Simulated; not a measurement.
# CoPb3: one candidate structure, part 2 of 3

Aim: relax CoPb3 from this start, BiF3 (D0_3) type (Fm-3m, No. 225), and see where it ends.

DFT PBE, scalar-relativistic, plane waves, PAW.

## Step 4: The relaxation

File input.yaml:

```yaml
crystal:
  lattice:
    - [0.0, 3.7343673063, 3.7343673063]
    - [3.7343673063, 0.0, 3.7343673063]
    - [3.7343673063, 3.7343673063, 0.0]
  atoms:
    - { symbol: Co, position: [0.0, 0.0, 0.0], spin: 1.83 }
    - { symbol: Pb, position: [0.5, 0.5, 0.5] }
    - { symbol: Pb, position: [0.25, 0.25, 0.25] }
    - { symbol: Pb, position: [0.75, 0.75, 0.75] }
basis:
  ecutwfc: 420
kpoints:
  mp_grid: { grid: [12, 12, 12] }
hamiltonian:
  xc: pbe
scf:
  occupations: { method: gaussian, width: 0.1 }
output:
  forces: true
  stress: true
  eigenvalues: true
  populations: true
magnetization:
  spin_polarized: true
relax:
  adjacent_minimum: "off"
  f_tol: 0.01
  max_steps: 80
  cell: { stress_tol: 0.05 }
```

The run is started by

```sh
$ dft run input.yaml --threads 1 --pin off --max-ram 2560MiB --backend cpu --events-out ev --progress --plain --runs-dir out
```

The log of the run:

```text
Warning: RAYON_NUM_THREADS=1 ignored (pool sized by the plan → 1); use --threads N
Engine: dft, x86_64-unknown-linux-gnu
Pseudopotentials: kind: paw
Pseudopotential: Co, paw, valence charge 17, recommended cutoff 420 eV (normal), Co.paw
Pseudopotential: Pb, paw, valence charge 14, recommended cutoff 420 eV (normal), Pb.paw
Functional definition: PBE
  parameter kappa = 0.804
  parameter beta = 0.06672455060314922
  exchange = pbe_x(kappa = kappa, mu = beta*pi^2/3)
  correlation = pbe_c(beta = beta)
Crystal: 4 atoms, lattice volume = 104.155 Å³
Basis set: ecut = 420 eV, 2085 PW (Γ), exchange–correlation on 72×72×72 points (8 copies of the dense FFT grid, shifted against one another)
Bands: 37, of which v1, the nominal top of the filled ones, is band 30 counted from 1 (29 counted from 0)
Symmetry: 48 space group operations
Space group: Fm-3m (ITA 225), of the structure as read, at distance tolerance 4.7e-5 Å
Magnetic group: BNS 225.116 (UNI 1618), of the structure as read, at distance tolerance 4.7e-5 Å
k-points: 72 of 1728
Non-local potential: Co, projectors of the file, l = 0: 3, l = 1: 2, l = 2: 3, l = 3: 1
Non-local potential: Pb, projectors of the file, l = 0: 2, l = 1: 2, l = 2: 2, l = 3: 2
PAW form: soft (Blöchl's): semilocal exchange-correlation on the pseudo side does not see the compensation charge
PAW one-centre angular grid: Co, 590 points (default); XC on 64 Gauss nodes
PAW one-centre angular grid: Pb, 590 points (default); XC on 64 Gauss nodes
Initial density: superposition of atomic densities (chi_scale 0.1, normalization cell)
Starting moments: Σ|m| = 1.83 μB on 1 of 4 sites
Initial wavefunctions: pseudopotential atomic-orbital guess
Functional: x = pbe(κ = 0.804, μ = 0.2195149727645171), c = pbe(β = 0.06672455060314922)
SCF iter   1: F=—  HF=-40841.757341 eV  |F-HF|=—  |Δ(HF+E_count)|=         —  Δρ=2.64e-2 (↑2.64e-2 ↓1.89e-2)  dr2=2.48e0  dr2_m=1.92e-2  M=1.605 μB ∫|m|=1.949 μB  β_m=0.30  ethr=3.10e-3  ⟨swp⟩=8.1  Hψ=23517  notcnv=0  defer=2
Mixer restart at iter 1: flushing history
preconditioner: auto → Kerker (q_TF=auto, 2.482 Å⁻¹)  [metal: Δε(μ)=0.004 eV  Ē_g=13.961 eV  σ=0.100 eV  W_gap=0.02  n_scr=26 (ndim 8)  ℏωp=26.0 eV  f_vac=0.000  D(μ)=7.90/eV (n_scr^D=88)]
spin=Collinear: Kerker preconditioning applied to the charge; magnetization (m = ρ↑ − ρ↓) channel mixes plain (no charge-response kernel on spin).
SCF iter   2: F=—  HF=-40842.610975 eV  |F-HF|=—  |Δ(HF+E_count)|=   8.54e-1  Δρ=9.00e-3 (↑9.00e-3 ↓8.38e-3)  dr2=7.50e-1  dr2_m=3.51e-3  M=1.547 μB ∫|m|=1.961 μB  β_m=0.39  ethr=3.10e-3  ⟨swp⟩=2.0  Hψ=8216  notcnv=0  defer=262
SCF iter   3: F=—  HF=-40842.950680 eV  |F-HF|=—  |Δ(HF+E_count)|=   3.40e-1  Δρ=9.64e-3 (↑5.23e-3 ↓9.64e-3)  dr2=5.29e-1  dr2_m=8.11e-3  M=1.419 μB ∫|m|=1.926 μB  β_m=0.39  ethr=1.27e-3  ⟨swp⟩=2.1  Hψ=7225  notcnv=0  defer=267
SCF iter   4: F=—  HF=-40843.054959 eV  |F-HF|=—  |Δ(HF+E_count)|=   1.04e-1  Δρ=8.43e-3 (↑8.43e-3 ↓3.66e-3)  dr2=6.84e-2  dr2_m=1.62e-2  M=1.263 μB ∫|m|=1.896 μB  β_m=0.72  ethr=8.96e-4  ⟨swp⟩=2.9  Hψ=7705  notcnv=0  defer=266
SCF iter   5: F=—  HF=-40843.049736 eV  |F-HF|=—  |Δ(HF+E_count)|=         —  Δρ=2.97e-3 (↑2.97e-3 ↓2.32e-3)  dr2=1.43e-2  dr2_m=4.60e-4  M=1.240 μB ∫|m|=1.882 μB  β_m=0.72  ethr=1.16e-4  ⟨swp⟩=2.1  Hψ=11528  notcnv=0  defer=260
Mixer restart at iter 5: flushing history
SCF iter   6: F=—  HF=-40843.051623 eV  |F-HF|=—  |Δ(HF+E_count)|=   1.89e-3  Δρ=2.68e-3 (↑2.08e-3 ↓2.68e-3)  dr2=1.52e-2  dr2_m=2.74e-4  M=1.232 μB ∫|m|=1.877 μB  β_m=0.58  ethr=2.42e-5  ⟨swp⟩=2.0  Hψ=10267  notcnv=0  defer=261
SCF iter   7: F=—  HF=-40843.049056 eV  |F-HF|=—  |Δ(HF+E_count)|=   2.57e-3  Δρ=1.32e-3 (↑5.44e-4 ↓1.32e-3)  dr2=1.77e-3  dr2_m=2.38e-4  M=1.241 μB ∫|m|=1.892 μB  β_m=0.73  ethr=2.42e-5  ⟨swp⟩=2.0  Hψ=10024  notcnv=0  defer=261
SCF iter   8: F=—  HF=-40843.049597 eV  |F-HF|=—  |Δ(HF+E_count)|=   5.41e-4  Δρ=7.99e-4 (↑2.34e-4 ↓7.99e-4)  dr2=1.78e-4  dr2_m=2.07e-4  M=1.247 μB ∫|m|=1.906 μB  β_m=0.49  ethr=3.00e-6  ⟨swp⟩=2.0  Hψ=6923  notcnv=0  defer=261
SCF iter   9: F=—  HF=-40843.050012 eV  |F-HF|=—  |Δ(HF+E_count)|=   4.14e-4  Δρ=5.09e-4 (↑1.33e-4 ↓5.09e-4)  dr2=5.95e-5  dr2_m=8.34e-5  M=1.253 μB ∫|m|=1.918 μB  β_m=0.93  ethr=3.02e-7  ⟨swp⟩=2.0  Hψ=9787  notcnv=0  defer=261
SCF iter  10: F=—  HF=-40843.050267 eV  |F-HF|=—  |Δ(HF+E_count)|=   2.55e-4  Δρ=1.09e-4 (↑1.09e-4 ↓1.02e-4)  dr2=3.20e-5  dr2_m=1.65e-7  M=1.261 μB ∫|m|=1.936 μB  β_m=0.83  ethr=1.01e-7  ⟨swp⟩=2.1  Hψ=9737  notcnv=0  defer=261
SCF iter  11: F=—  HF=-40843.050262 eV  |F-HF|=—  |Δ(HF+E_count)|=   5.38e-6  Δρ=9.50e-5 (↑8.58e-6 ↓9.50e-5)  dr2=9.04e-6  dr2_m=1.88e-6  M=1.260 μB ∫|m|=1.933 μB  β_m=0.92  ethr=5.42e-8  ⟨swp⟩=2.0  Hψ=7900  notcnv=0  defer=261
SCF iter  12: F=—  HF=-40843.050263 eV  |F-HF|=—  |Δ(HF+E_count)|=   1.73e-6  Δρ=1.06e-4 (↑3.07e-5 ↓1.06e-4)  dr2=1.51e-5  dr2_m=1.39e-6  M=1.259 μB ∫|m|=1.933 μB  β_m=0.92  ethr=1.53e-8  ⟨swp⟩=1.0  Hψ=5328  notcnv=0  defer=261
SCF iter  13: F=—  HF=-40843.050263 eV  |F-HF|=—  |Δ(HF+E_count)|=   4.32e-7  Δρ=3.78e-5 (↑8.81e-6 ↓3.78e-5)  dr2=1.74e-6  dr2_m=2.13e-7  M=1.259 μB ∫|m|=1.933 μB  β_m=0.67  ethr=1.53e-8  ⟨swp⟩=2.0  Hψ=6026  notcnv=0  defer=261
SCF iter  14: F=—  HF=-40843.050263 eV  |F-HF|=—  |Δ(HF+E_count)|=   2.45e-8  Δρ=4.57e-6 (↑4.57e-6 ↓3.75e-6)  dr2=4.63e-8  dr2_m=2.78e-9  M=1.260 μB ∫|m|=1.933 μB  β_m=0.78  ethr=2.95e-9  ⟨swp⟩=2.0  Hψ=5969  notcnv=0  defer=261
SCF iter  15: F=—  HF=-40843.050263 eV  |F-HF|=—  |Δ(HF+E_count)|=   9.57e-9  Δρ=9.51e-6 (↑1.92e-6 ↓9.51e-6)  dr2=1.37e-7  dr2_m=1.42e-8  M=1.260 μB ∫|m|=1.933 μB  β_m=0.79  ethr=7.85e-11  ⟨swp⟩=2.0  Hψ=9558  notcnv=0  defer=261
SCF iter  16: F=-40843.050263 eV  HF=-40843.050263 eV  |F-HF|=5.54e-9  |Δ(HF+E_count)|=   5.19e-9  Δρ=2.04e-6 (↑4.34e-7 ↓2.04e-6)  dr2=6.30e-9  dr2_m=6.38e-10  M=1.260 μB ∫|m|=1.933 μB  ethr=7.85e-11  ⟨swp⟩=8.8  Hψ=20138  notcnv=0
SCF 1 converged in 16 iterations: F = -40843.050263 eV  dr2 = 6.30e-9
relax step   1: F+E_penalty+E_count = -40843.05026298 eV  Δ(F+E_penalty+E_count) = +0.000e0 eV  max|allowed force component| = 2.544e-17 eV/Å  Δτ_max = 0.0000 Å  P = -0.479 GPa  Ω = 104.155 Å³  (16 SCF iters, dr2 threshold 1.00e-7 eV, accepted)
[... 17 lines left out ...]
relax step   2: F+E_penalty+E_count = -40843.05212828 eV  Δ(F+E_penalty+E_count) = -1.865e-3 eV  max|allowed force component| = 2.683e-16 eV/Å  Δτ_max = 0.0000 Å  P = +0.075 GPa  Ω = 102.917 Å³  energy of the carried Pulay correction = +2.760e-4 eV  (8 SCF iters, dr2 threshold 4.00e-7 eV, accepted)
[... 14 lines left out ...]
relax step   3: F+E_penalty+E_count = -40843.05212881 eV  Δ(F+E_penalty+E_count) = -5.354e-7 eV  max|allowed force component| = 1.989e-16 eV/Å  Δτ_max = 0.0000 Å  P = -0.002 GPa  Ω = 103.083 Å³  energy of the carried Pulay correction = +2.389e-4 eV  (9 SCF iters, dr2 threshold 1.40e-8 eV, accepted)
[... 14 lines left out ...]
relax step   4: F+E_penalty+E_count = -40843.05189141 eV  Δ(F+E_penalty+E_count) = +2.374e-4 eV  max|allowed force component| = 2.244e-16 eV/Å  Δτ_max = 0.0000 Å  P = -0.002 GPa  Ω = 103.083 Å³  stress off target by 2.42e-3 GPa  SCF on the basis re-selected at this cell (its energy is not comparable with the rows above)  (9 SCF iters)
basis re-selected at this cell: Δ(F+E_penalty+E_count) = +2.374e-4 eV, ΔP = -0.001 GPa vs the last step (what re-selecting the basis moved, of the pressure what is left beyond the Pulay correction that the steps carried, after the strain that the cell walked since its last selection, with what the two solves' SCF thresholds leave and, on support functions, any second-order correction that the steps lacked; it is no measure of the basis error at this ecutwfc). This SCF's stress stands 2.42e-3 GPa from its target on what of the cell is left free (relax.cell.stress_tol is 5.00e-2 GPa) and its largest allowed force component is 2.24e-16 eV/Å (relax.f_tol is 1.00e-2 eV/Å): within both
SCF converged after 9 iterations
Magnetization: 1.2345 μB (30.1172 up, 28.8828 down)
Absolute magnetization: 1.9015 μB (∫|ρ↑−ρ↓|, with the PAW one-centre terms)
Spin contamination: 0.2306 ħ² per cell (⟨S²⟩ above its minimum at these occupations)
Per-site moments (μB) at R_I (Å): [(1.5437503025893484, 1.3294530694138205), (0.00660402173033461, 1.3294530694138205), (-0.06159722384279078, 1.3294530694138207), (-0.06159722384279085, 1.3294530694138205)]
Free energy (F): -40843.051891 eV
Harris-Foulkes:  -40843.051891 eV  (|F-HF|=2.18e-11)
Internal energy: -40843.028833 eV  (E = F + TS)
E sigma→0 (E₀):  -40843.040362 eV
Entropy (-TS):   -0.023059 eV (-5.765 meV/atom)
Fermi energy:    11.551058 eV
--- Per-component energies (eV) ---
  E_band       = -436.087028
  E_kinetic    = 1316.843706
  E_local      = -6769.976649  (includes V_loc(G=0)·N_el)
  E_nonlocal   = 1516.459249
  E_hartree    = 2803.445043
  E_xc         = -817.146091
  E_vxc        = -597.139942  (∫ρ·V_xc dr)
  E_paw        = -32741.447085  (= ΣΔE_a)
  E_vpaw       = -1509.164227  (= ΣTr[D̂ρ^β])
  E_aug_tail   = 0.000316  (compensation charges beyond the density's cutoff)
  E_ewald      = -6151.207322
  E_smearing   = -0.023059  (= −TS)
  E_closure    = 0.000000  (closes the sum)
  Σ components = -40843.051891   (vs F -40843.051891, Δ=0.00e0)
--- Forces (eV/Å), atoms counted from 1 ---
  atom   1  Co    -0.00000000     0.00000000    -0.00000000
  atom   2  Pb     0.00000000    -0.00000000    -0.00000000
  atom   3  Pb     0.00000000     0.00000000     0.00000000
  atom   4  Pb    -0.00000000    -0.00000000    -0.00000000
  max |Σ_I F_I| component: 4.63e-17 eV/Å
--- Stress (GPa, compression-positive) ---
       -0.002424      -0.000000      -0.000000
       -0.000000      -0.002424      -0.000000
       -0.000000      -0.000000      -0.002424
  P = ⅓ Tr σ = -0.0024 GPa (-0.024 kbar)
--- Band table (eV; the first three rows and the last of 144) ---
  k-point 0 ↑: bands = ["-83.5749", "-46.8941", "-46.8941", "-46.8941", "-5.6519", "-5.6519", "-5.6519", "-5.6353", "-5.6353", "-5.3973", "-5.3973", "-5.3973", "-5.2890", "-5.2890", "-5.1954", "-5.1954", "-5.1793", "-5.1793", "-5.1793", "-0.2000", "5.0087", "6.3334", "9.1781", "9.1781", "9.1781", "10.0979", "10.0979", "11.0537", "11.0537", "11.0537", "11.8269", "11.8269", "11.8269", "13.3524", "13.3524", "13.3524", "13.3643"]
[... 3 lines left out ...]
--- Relaxed structure (3 steps of the walk, 3 accepted, 1 SCFs on fresh bases) ---
  F+E_penalty+E_count = -40843.05189141 eV   max|allowed force component| = 2.244e-16 eV/Å   (the final SCF, on the basis selected at the relaxed cell)
  cell:  # Å, volume = 103.0826 Å³
    - [8.152595252632943e-34, 3.7215034545505143, 3.7215034545505143]
    - [3.7215034545505143, -3.694144723849303e-34, 3.7215034545505143]
    - [3.7215034545505143, 3.7215034545505143, 1.655995910691066e-34]
  atoms:
    - { symbol: Co, position: [1.420275531537142e-35, 4.3548401049732264e-35, 9.263688396007039e-35] }
    - { symbol: Pb, position: [0.5, 0.5, 0.5] }
    - { symbol: Pb, position: [0.25, 0.25, 0.25] }
    - { symbol: Pb, position: [0.75, 0.75, 0.75] }
--- Löwdin populations: 4 sites ---
  site symbol       q [e]    m [muB]
     0     Co     16.5631     1.5431
     1     Pb     13.9716     0.0178
     2     Pb     14.0963    -0.1420
     3     Pb     14.0963    -0.1420
  spilling = 0.004623 (of n_electrons = 59.000000)
```

Wall time 91 s (1 thread of Intel Xeon 6975P-C (Granite Rapids), shared host); peak memory 0.74 GiB.

Step by step:

```csv
step,energy from step 1 (eV/cell),largest force component (eV/Å),pressure (GPa),volume (Å³)
1,0.0000,0.0000,-0.48,104.16
2,-0.0019,0.0000,0.07,102.92
3,-0.0019,0.0000,0.00,103.08
4,-0.0016,0.0000,0.00,103.08
```

Step 1 is the start. Step 4 repeats the geometry before it on a plane-wave basis chosen anew for that cell, so its energy need not be comparable with the rows above.

Lengths and angles in the start's conventional setting:

|  | before | after | change |
| --- | --- | --- | --- |
| a (Å) | 7.469 | 7.443 | -0.3 % |
| b (Å) | 7.469 | 7.443 | -0.3 % |
| c (Å) | 7.469 | 7.443 | -0.3 % |
| volume (Å³/atom) | 26.04 | 25.77 | -1.0 % |
| shortest distance (Å) | 3.234 | 3.223 | -0.3 % |
| space group (0.01 Å) | Fm-3m | Fm-3m | same |

The run keeps the 48 symmetry operations of the start, so it could not have lowered the symmetry.

Site by site:

```csv
atom,moment in the atom's sphere (μB),Löwdin electrons
Co1,1.54,16.56
Pb2,0.01,13.97
Pb3,-0.06,14.10
Pb4,-0.06,14.10
```

The Löwdin counts miss 0.27 of the 59 electrons, which the atomic orbitals do not span, so they are no charges.

(Continued in part 3 of 3.)
